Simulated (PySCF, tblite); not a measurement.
# C6H12GeOSi: geometry, infrared bands and NMR shifts

Wanted: the infrared bands and NMR shifts of C6H12GeOSi (`[GeH3][O]C1=C[SiH2][C@H]2C[C@@H]1C2`), by calculation.

Computed with tblite 0.8.0 and PySCF 2.14.0, with density-fitted response routines of our own, on a single molecule in the gas phase. Atoms count from 0, in the outputs and in this text.

## (1) The starting structure

21 atoms, charge 0, multiplicity 1; geometry from: force field or distance geometry start.

Bonds of the start (Å): Ge0–O1 1.79, O1–C2 1.35, C2–C3 1.36, C3–Si4 1.86, Si4–C5 1.88, C5–C6 1.52, C6–C7 1.52, C7–C8 1.49, C7–C2 1.50, C8–C5 1.52, Ge0–H9 1.56, Ge0–H10 1.56, Ge0–H11 1.54, C3–H12 1.08, Si4–H13 1.46, Si4–H14 1.48, C5–H15 1.06, C6–H16 1.11, C6–H17 1.10, C7–H18 1.11, C8–H19 1.11, C8–H20 1.10.

## (2) Optimising the geometry with GFN2-xTB

The job: settings as JSON, then the geometry in Å.

```
{"job": {"kind": "relax", "xc": "GFN2-xTB", "basis": "xTB"}, "charge": 0, "multiplicity": 1}
Ge     3.513000    -0.010100     0.404500
O      1.910200     0.613100     0.916400
C      0.704100     0.368300     0.365400
C      0.443900     0.515900    -0.961900
Si    -1.278000     0.235000    -1.608700
C     -2.203200    -0.313600    -0.063900
C     -1.208500    -1.257300     0.600900
C     -0.474500    -0.060700     1.180800
C     -1.731700     0.706100     0.959100
H      4.203400     1.169800    -0.349200
H      4.391400    -0.258000     1.672800
H      3.457700    -1.287900    -0.452400
H      1.256600     0.782800    -1.628300
H     -1.312700    -0.762400    -2.678500
H     -1.889600     1.520900    -2.014400
H     -3.223300    -0.578100    -0.127900
H     -1.648800    -1.869400     1.418500
H     -0.547100    -1.789600    -0.101000
H     -0.256100    -0.127700     2.265700
H     -2.429900     0.705200     1.823800
H     -1.685900     1.714600     0.532500
```

Launch:

```sh
$ OMP_NUM_THREADS=1 python probes_run.py task.json out
```

One launch serves the whole session: the jobs run in the order shown.

Log:

```text
step      E/eV     max force
  0    -725.18518    2.877
  1    -725.40032    1.328
  2    -725.48156    0.720
  3    -725.58198    0.540
  4    -725.62755    0.571
  5    -725.67228    0.471
  6    -725.70334    0.341
  7    -725.72620    0.344
  8    -725.74181    0.275
  9    -725.75493    0.247
 10    -725.76704    0.224
 11    -725.77684    0.216
 12    -725.78463    0.220
 13    -725.79062    0.171
 14    -725.79497    0.152
 15    -725.79793    0.112
 16    -725.79984    0.104
 17    -725.80129    0.102
 18    -725.80273    0.073
 19    -725.80420    0.074
 20    -725.80550    0.072
 21    -725.80656    0.067
 22    -725.80750    0.080
 23    -725.80850    0.101
 24    -725.80973    0.111
 25    -725.81133    0.104
 26    -725.81334    0.112
 27    -725.81561    0.117
 28    -725.81781    0.096
 29    -725.81963    0.099
 30    -725.82110    0.089
 31    -725.82253    0.094
 32    -725.82429    0.095
 33    -725.82648    0.115
 34    -725.82896    0.111
 35    -725.83132    0.095
 36    -725.83323    0.094
 37    -725.83469    0.096
 38    -725.83589    0.097
 39    -725.83699    0.090
 40    -725.83818    0.092
 41    -725.83959    0.087
 42    -725.84119    0.099
 43    -725.84282    0.108
 44    -725.84430    0.096
 45    -725.84552    0.080
 46    -725.84652    0.065
 47    -725.84737    0.076
 48    -725.84815    0.076
 49    -725.84879    0.071
 50    -725.84927    0.044
 51    -725.84964    0.042
 52    -725.85000    0.042
 53    -725.85044    0.048
 54    -725.85101    0.052
 55    -725.85172    0.056
 56    -725.85253    0.059
 57    -725.85341    0.087
 58    -725.85436    0.111
 59    -725.85535    0.091
 60    -725.85654    0.069
 61    -725.85779    0.100
 62    -725.85902    0.102
 63    -725.86020    0.080
 64    -725.86114    0.067
 65    -725.86190    0.061
 66    -725.86278    0.090
 67    -725.86384    0.093
 68    -725.86482    0.050
 69    -725.86539    0.039
 70    -725.86568    0.045
 71    -725.86593    0.040
 72    -725.86634    0.040
 73    -725.86670    0.035
 74    -725.86702    0.032
 75    -725.86718    0.024
 76    -725.86728    0.022
 77    -725.86737    0.021
 78    -725.86746    0.020
 79    -725.86756    0.025
 80    -725.86768    0.030
 81    -725.86784    0.030
 82    -725.86802    0.027
 83    -725.86816    0.025
 84    -725.86826    0.023
 85    -725.86837    0.019
 86    -725.86849    0.021
 87    -725.86861    0.025
 88    -725.86870    0.021
 89    -725.86876    0.017
 90    -725.86880    0.014
 91    -725.86883    0.020
 92    -725.86887    0.023
 93    -725.86891    0.017
 94    -725.86896    0.015
 95    -725.86900    0.016
 96    -725.86902    0.011
 97    -725.86904    0.009
```

Along the way: (not every step is listed)

| step | energy from step 0 (eV) | largest force (eV/Å) |
| --- | --- | --- |
| 0 | 0.0000 | 2.8772 |
| 1 | -0.2151 | 1.3282 |
| 2 | -0.2964 | 0.7196 |
| 3 | -0.3968 | 0.5397 |
| 4 | -0.4424 | 0.5715 |
| 5 | -0.4871 | 0.4714 |
| 6 | -0.5182 | 0.3406 |
| 7 | -0.5410 | 0.3444 |
| 8 | -0.5566 | 0.2746 |
| 16 | -0.6147 | 0.1041 |
| 24 | -0.6245 | 0.1106 |
| 32 | -0.6391 | 0.0954 |
| 40 | -0.6530 | 0.0915 |
| 48 | -0.6630 | 0.0759 |
| 56 | -0.6674 | 0.0594 |
| 64 | -0.6760 | 0.0670 |
| 72 | -0.6812 | 0.0397 |
| 80 | -0.6825 | 0.0296 |
| 88 | -0.6835 | 0.0212 |
| 92 | -0.6837 | 0.0226 |
| 93 | -0.6837 | 0.0169 |
| 94 | -0.6838 | 0.0152 |
| 95 | -0.6838 | 0.0162 |
| 96 | -0.6838 | 0.0112 |
| 97 | -0.6839 | 0.0091 |

Distances of close pairs at the start and the end, largest changes first:

| bond | before (Å) | after (Å) | change (Å) |
| --- | --- | --- | --- |
| Ge0–H10 | 1.563 | 1.488 | -0.074 |
| Ge0–H9 | 1.561 | 1.501 | -0.060 |
| C7–C8 | 1.489 | 1.539 | +0.050 |
| Ge0–H11 | 1.540 | 1.501 | -0.038 |
| Ge0–O1 | 1.794 | 1.760 | -0.035 |
| C5–H15 | 1.056 | 1.089 | +0.033 |
| C2–C3 | 1.361 | 1.336 | -0.025 |
| C6–H16 | 1.112 | 1.090 | -0.022 |

The end geometry stands in the next job.

## (3) Harmonic vibrations with GFN2-xTB

The job: settings as JSON, then the geometry in Å.

```
{"job": {"kind": "ir", "xc": "GFN2-xTB", "basis": "xTB"}, "charge": 0, "multiplicity": 1}
Ge     3.487473     0.262516     0.334956
O      1.880042     0.006114     1.003070
C      0.695743     0.019248     0.346645
C      0.542747     0.236686    -0.962426
Si    -1.179958     0.211075    -1.677874
C     -2.138530    -0.156097    -0.080139
C     -1.420148    -1.302768     0.646441
C     -0.480775    -0.240070     1.243047
C     -1.603858     0.785523     1.009269
H      3.569122     1.629002    -0.280540
H      4.291051     0.129899     1.580697
H      3.788751    -0.801165    -0.680880
H      1.428943     0.418852    -1.561613
H     -1.372763    -0.860838    -2.662479
H     -1.582947     1.507533    -2.237173
H     -3.220987    -0.235953    -0.168374
H     -2.037708    -1.767883     1.414848
H     -0.955240    -2.078118     0.039079
H     -0.135823    -0.387909     2.267565
H     -2.269569     0.854944     1.869587
H     -1.294486     1.786351     0.710525
```

Log:

```text
mode    cm-1     km/mol
  1      50.6      1.03
  2      99.7      1.18
  3     130.7      0.20
  4     177.3      1.04
  5     204.5      0.50
  6     242.1      7.69
  7     300.4      0.31
  8     341.7      9.25
  9     345.9      0.13
 10     463.9      3.76
 11     514.1     94.27
 12     543.0      0.85
 13     563.7    239.47
 14     567.3     78.51
 15     618.7    118.66
 16     625.3     30.37
 17     638.3     67.49
 18     698.7     24.42
 19     742.4    471.41
 20     764.5      0.25
 21     778.8    184.70
 22     793.1    125.03
 23     807.7    169.90
 24     820.7    161.38
 25     839.3     23.84
 26     868.0      0.34
 27     901.4     39.07
 28     997.2      0.34
 29    1000.8      0.00
 30    1027.8      3.44
 31    1036.4     13.19
 32    1065.2      2.11
 33    1108.5      2.43
 34    1117.0      2.97
 35    1148.0    237.10
 36    1164.9      0.24
 37    1224.6     25.16
 38    1226.8      1.35
 39    1236.1      0.02
 40    1248.4      1.04
 41    1262.3      8.16
 42    1328.5     42.01
 43    1481.6      0.21
 44    1494.9      1.14
 45    1636.0    296.64
 46    1944.0     85.63
 47    2005.3    481.90
 48    2098.3    368.94
 49    2215.0    490.78
 50    2225.7    228.86
 51    2968.8      2.81
 52    2974.7     96.80
 53    2975.7      7.07
 54    2984.6     72.76
 55    2990.3    101.16
 56    2994.0     54.26
 57    2995.8     96.38
```

Which atoms move in the most intense modes:

| cm⁻¹ | km/mol | atoms |
| --- | --- | --- |
| 564 | 239.5 | O1 46 %, C2 12 % |
| 742 | 471.4 | H10 36 %, H9 24 %, H11 24 % |
| 1148 | 237.1 | C2 40 %, O1 31 % |
| 1636 | 296.6 | C2 57 %, C3 39 % |
| 2005 | 481.9 | H9 51 %, H11 47 % |
| 2098 | 368.9 | H10 91 % |
| 2215 | 490.8 | H14 52 %, H13 43 % |
| 2226 | 228.9 | H13 53 %, H14 45 % |

## (4) Shielding tensors: PBE0/pcSseg-1

The job, as its differences from that of step 3:

```diff
@@ -1,2 +1,2 @@
-{"job": {"kind": "ir", "xc": "GFN2-xTB", "basis": "xTB"}, "charge": 0, "multiplicity": 1}
+{"job": {"kind": "nmr", "xc": "PBE0", "basis": "pcSseg-1"}, "charge": 0, "multiplicity": 1}
 Ge     3.487473     0.262516     0.334956
```

Method: GIAO PBE0/pcSseg-1 NMR shielding, non-relativistic, gas phase.

Log:

```text
coarse grid: 79752 points
cycle   1  E = -2676.3860011939  dE =  7.280e-01  |g| = 1.103e+00  |ddm| = 4.364e+00
cycle   2  E = -2676.2320362105  dE =  1.540e-01  |g| = 1.399e+00  |ddm| = 1.643e+00
cycle   3  E = -2676.5160535893  dE = -2.840e-01  |g| = 2.601e-01  |ddm| = 1.187e+00
cycle   4  E = -2676.5267598645  dE = -1.071e-02  |g| = 9.711e-02  |ddm| = 2.574e-01
cycle   5  E = -2676.5285340764  dE = -1.774e-03  |g| = 2.604e-02  |ddm| = 1.032e-01
cycle   6  E = -2676.5286894094  dE = -1.553e-04  |g| = 6.257e-03  |ddm| = 2.674e-02
cycle   7  E = -2676.5286958543  dE = -6.445e-06  |g| = 1.572e-03  |ddm| = 5.779e-03
final grid: 167888 points
cycle   8  E = -2676.5286813992  dE =  5.060e-07  |g| = 2.265e-03  |ddm| = 5.644e-03
cycle   9  E = -2676.5286798586  dE =  1.541e-06  |g| = 3.416e-03  |ddm| = 5.674e-03
cycle  10  E = -2676.5286826026  dE = -2.744e-06  |g| = 1.898e-04  |ddm| = 3.353e-03
cycle  11  E = -2676.5286826105  dE = -7.845e-09  |g| = 3.233e-05  |ddm| = 2.042e-04
cycle  12  E = -2676.5286826107  dE = -2.065e-10  |g| = 1.182e-05  |ddm| = 3.110e-05
converged SCF energy = -2676.5286826107

GIAO shielding tensors (ppm)
atom      isotropic    diamagn.    paramagn.     s11        s22        s33       span
  0 Ge    1435.237    2755.662   -1320.425   1325.093   1349.366   1631.253    306.159
  1 O      192.695     406.292    -213.596     89.359    229.775    258.953    169.594
  2 C       -4.844     250.929    -255.773   -128.599     21.176     92.892    221.492
  3 C      109.318     262.086    -152.768     24.048    132.067    171.840    147.792
  4 Si     397.000     880.018    -483.018    368.481    398.669    423.850     55.369
  5 C      169.961     257.215     -87.254    147.016    179.126    183.741     36.724
  6 C      150.903     250.115     -99.212    135.735    154.247    162.726     26.991
  7 C      143.876     246.525    -102.649    138.479    139.117    154.031     15.552
  8 C      150.764     250.342     -99.578    135.730    153.922    162.639     26.909
  9 H       26.751      28.376      -1.625     20.207     22.795     37.251     17.045
 10 H       27.068      28.248      -1.180     19.883     22.782     38.539     18.656
 11 H       26.756      28.387      -1.631     20.214     22.760     37.293     17.078
 12 H       27.999      33.393      -5.394     24.208     28.181     31.607      7.399
 13 H       27.138      28.845      -1.707     24.097     24.355     32.963      8.866
 14 H       27.142      28.849      -1.707     24.110     24.352     32.963      8.854
 15 H       29.901      31.646      -1.745     25.415     26.922     37.367     11.952
 16 H       29.063      31.818      -2.755     25.944     26.619     34.626      8.682
 17 H       29.935      31.210      -1.275     26.347     27.838     35.620      9.273
 18 H       29.158      32.748      -3.589     23.578     29.604     34.293     10.716
 19 H       29.058      31.833      -2.774     25.932     26.618     34.625      8.693
 20 H       29.929      31.221      -1.293     26.344     27.843     35.599      9.255
```

Wall time 1.7 min (1 thread of Arm Neoverse N1, shared host); peak memory 1.2 GiB.

The references, computed at this level on geometries of the same kind, shield at (ppm): ¹H TMS 31.72, ¹³C TMS 186.9, ²⁹Si TMS 349.2, ¹⁷O H2O 336.1, ⁷³Ge GeMe4 1331. Their shielding less the atom's gives the shift. The references are single molecules in the gas phase, so shifts against H2O, NH3, PH3, H3PO4 or CFCl3 are not on the usual liquid scales and can be off by tens of ppm. Atoms listed in one row are averaged.

| atoms | environment | σ (ppm) | δ (ppm) |
| --- | --- | --- | --- |
| C2 | alkene carbon bearing oxygen | -4.8 | 191.8 |
| C3 | β carbon of an enol-ether or enamine type C=C | 109.3 | 77.6 |
| C7 | allylic sp3 CH | 143.9 | 43.0 |
| C6, C8 | sp3 CH2 in a ring | 150.8 | 36.1 |
| C5 | sp3 CH bonded to Si | 170.0 | 17.0 |
| H9, H10, H11 | hydrogen on a germanium bonded to O | 26.86 | 4.86 |
| H13, H14 | hydrogen on a silicon bonded to 2 C, in a 6-membered ring | 27.14 | 4.58 |
| H12 | hydrogen on a β carbon of an enol-ether or enamine type C=C | 28.00 | 3.72 |
| H16, H19 | hydrogen on an sp3 CH2 in a ring | 29.06 | 2.66 |
| H18 | hydrogen on an allylic sp3 CH | 29.16 | 2.56 |
| H15 | hydrogen on an sp3 CH bonded to Si | 29.90 | 1.82 |
| H17, H20 | hydrogen on an sp3 CH2 in a ring | 29.93 | 1.79 |
| Ge0 | germanium bonded to O, 3 H | 1435 | -104 |
| O1 | oxygen bonded to C, Ge | 192.7 | 143.4 |
| Si4 | silicon bonded to 2 C, 2 H, in a 6-membered ring | 397.0 | -47.8 |

The run also stored atomic charges by several schemes (e):

| atoms | Mulliken | IAO | Hirshfeld | ESP fit |
| --- | --- | --- | --- | --- |
| Ge0 | 0.50 | 0.73 | 0.40 | 0.46 |
| O1 | -0.70 | -0.55 | -0.20 | -0.41 |
| C2 | 0.31 | 0.24 | 0.09 | 0.32 |
| C3 | -0.47 | -0.57 | -0.21 | -0.52 |
| Si4 | 0.71 | 0.76 | 0.32 | 0.38 |
| C5 | -0.52 | -0.38 | -0.12 | -0.09 |
| C6, C8 | -0.07 | -0.25 | -0.07 | -0.30 |
| C7 | -0.33 | -0.13 | -0.03 | 0.15 |

Mayer bond orders: Ge0–O1 0.75, O1–C2 0.99, C2–C3 1.80, C3–Si4 0.89, Si4–C5 0.88, C5–C6 0.97, C6–C7 0.96, C7–C8 0.96, C7–C2 0.99, C8–C5 0.97.

Ring of atoms C2, C3, Si4, C5, C6, C7: NICS(0) -0.5, NICS(1) -3.1, NICS(1)zz 0.0 ppm (means of both faces; NICS(1) differs between them: -4.6 and -1.6).

Ring of atoms C5, C6, C7, C8: NICS(0) -1.2, NICS(1) -0.6, NICS(1)zz -0.9 ppm (means of both faces).

The two faces differ (NICS(1)zz -4.0 and 2.1 ppm).

## (5) Outcome

| quantity | value |
| --- | --- |
| strongest single infrared mode (GFN2-xTB) | 2215 cm⁻¹, 491 km/mol |
| zero-point energy (GFN2-xTB) | 96.7 kcal/mol |
| ¹³C shifts against TMS (PBE0/pcSseg-1, means over atoms taken as alike) | 191.8, 77.6, 43.0, 36.1, 17.0 ppm |
| ¹H shifts against TMS (PBE0/pcSseg-1, means over atoms taken as alike) | 4.86, 4.58, 3.72, 2.66, 2.56, 1.82, 1.79 ppm |
| ⁷³Ge shifts against GeMe4 (PBE0/pcSseg-1) | -104 ppm |
| ¹⁷O shifts against H2O (PBE0/pcSseg-1) | 143.4 ppm |
| ²⁹Si shifts against TMS (PBE0/pcSseg-1) | -47.8 ppm |

What this shows: The optimisation took 97 steps and gained 0.684 eV; among the close pairs (by a distance rule), Ge0–H10 changed most, from 1.563 to 1.488 Å. No mode is imaginary among the 57: a minimum at this level. The strongest single mode, at 2215 cm⁻¹, moves mainly H14 and H13. Unscaled tight-binding wavenumbers are off by several per cent, some by more. Its intensities can rank the bands wrongly. The most deshielded carbon is C2 (alkene carbon bearing oxygen), at 191.8 ppm: an sp2 carbon further deshielded by the attached heteroatom. At PBE0/pcSseg-1: The largest span, 306 ppm, is at Ge0, where the paramagnetic term is -1320 ppm. Spin-orbit coupling is left out, which matters for shieldings and couplings at and beside the heavy atoms.
